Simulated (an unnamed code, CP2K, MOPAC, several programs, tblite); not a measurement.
Energy against volume for MgSnP2 as one 4-atom ordering (R3m) on the zincblende lattice, at fixed shape and fractional coordinates, computed by several methods (PBE and r2SCAN, where shown, with plane waves in the unnamed code); the cell shown is that of r2SCAN. With free coordinates or axes held, a curve is too stiff, and on another method's shape its minimum isn't the method's own volume. The symmetry is R3m (No. 160, trigonal); a = 4.138 Å, c = 20.330 Å in the conventional setting, 25.12 Å³ an atom. Around Mg lie 4 P at 2.47–2.64 Å; around Sn lie 4 P at 2.43–2.62 Å; around P lie 1 Sn at 2.43 Å and 3 Mg at 2.47 Å; around P lie 3 Sn at 2.62 Å and 1 Mg at 2.64 Å. (Calculated; spin-unpolarised; the phase may be known or hypothetical.) Energies count from each curve's lowest point; fits are third-order Birch-Murnaghan.

```xyz
4
Lattice="2.0689 1.1945 6.7767 -2.0689 1.1945 6.7767 0.0000 -2.3889 6.7767" Properties=species:S:1:pos:R:3 pbc="T T T"
Mg    2.0689    1.1945    6.9379
Sn    0.0000    0.0000    9.9975
P     0.0000    0.0000    7.5714
P     0.0000    0.0000   17.8479
```

PBE, on the shape of its own relaxed cell:
```
V (Å³/atom)  E (meV/atom)
     24.161         18.10
     24.932          4.30
     25.703          0.00
     26.474          3.73
     27.245         14.21
```
V₀ = 25.71 Å³ an atom and B₀ = 55 GPa.

PBE/DZVP (CP2K), on the shape of the cell shown:
```tsv
V (Å³/atom)	E (meV/atom)
22.106	148.95
23.613	54.81
25.120	9.35
26.627	0.00
28.134	16.58
```
V₀ = 26.35 Å³ an atom and B₀ = 51 GPa.

light PBE (260 eV and a coarse mesh), on the shape of the cell shown:

| V (Å³/atom) | E (meV/atom) |
| --- | --- |
| 23.110 | 63.55 |
| 24.115 | 22.70 |
| 25.120 | 1.64 |
| 26.125 | 0.00 |
| 27.130 | 8.93 |
| 28.134 | 28.42 |

The points scatter about the fit by more than 0.3 meV an atom, since at so low a cutoff the number of plane waves jumps with the volume, so no fit is quoted.

PM7 (MOPAC), on the shape of the cell shown, as a cluster of 108 atoms at the zone centre:
```csv
V (Å³/atom),E (meV/atom)
22.106,146.50
23.613,31.50
25.120,0.00
26.627,25.64
28.134,93.06
```
V₀ = 25.11 Å³ an atom and B₀ = 102 GPa.

GFN1-xTB (tblite), on the shape of the cell shown, as a cluster of 108 atoms at the zone centre:
```tsv
V (Å³/atom)	E (meV/atom)
22.106	40.94
23.613	0.00
25.120	0.41
26.627	30.69
28.134	82.23
```
V₀ = 24.33 Å³ an atom and B₀ = 60 GPa.

Wall time of the runs: PBE single point in the unnamed code (11 runs, 4 atoms), 0.96 to 3.9 s each on 2 threads. They ran on Arm Neoverse V1. Each time covers all that its run computed. The hosts were shared, so the times are rough. The unnamed code was a development build.
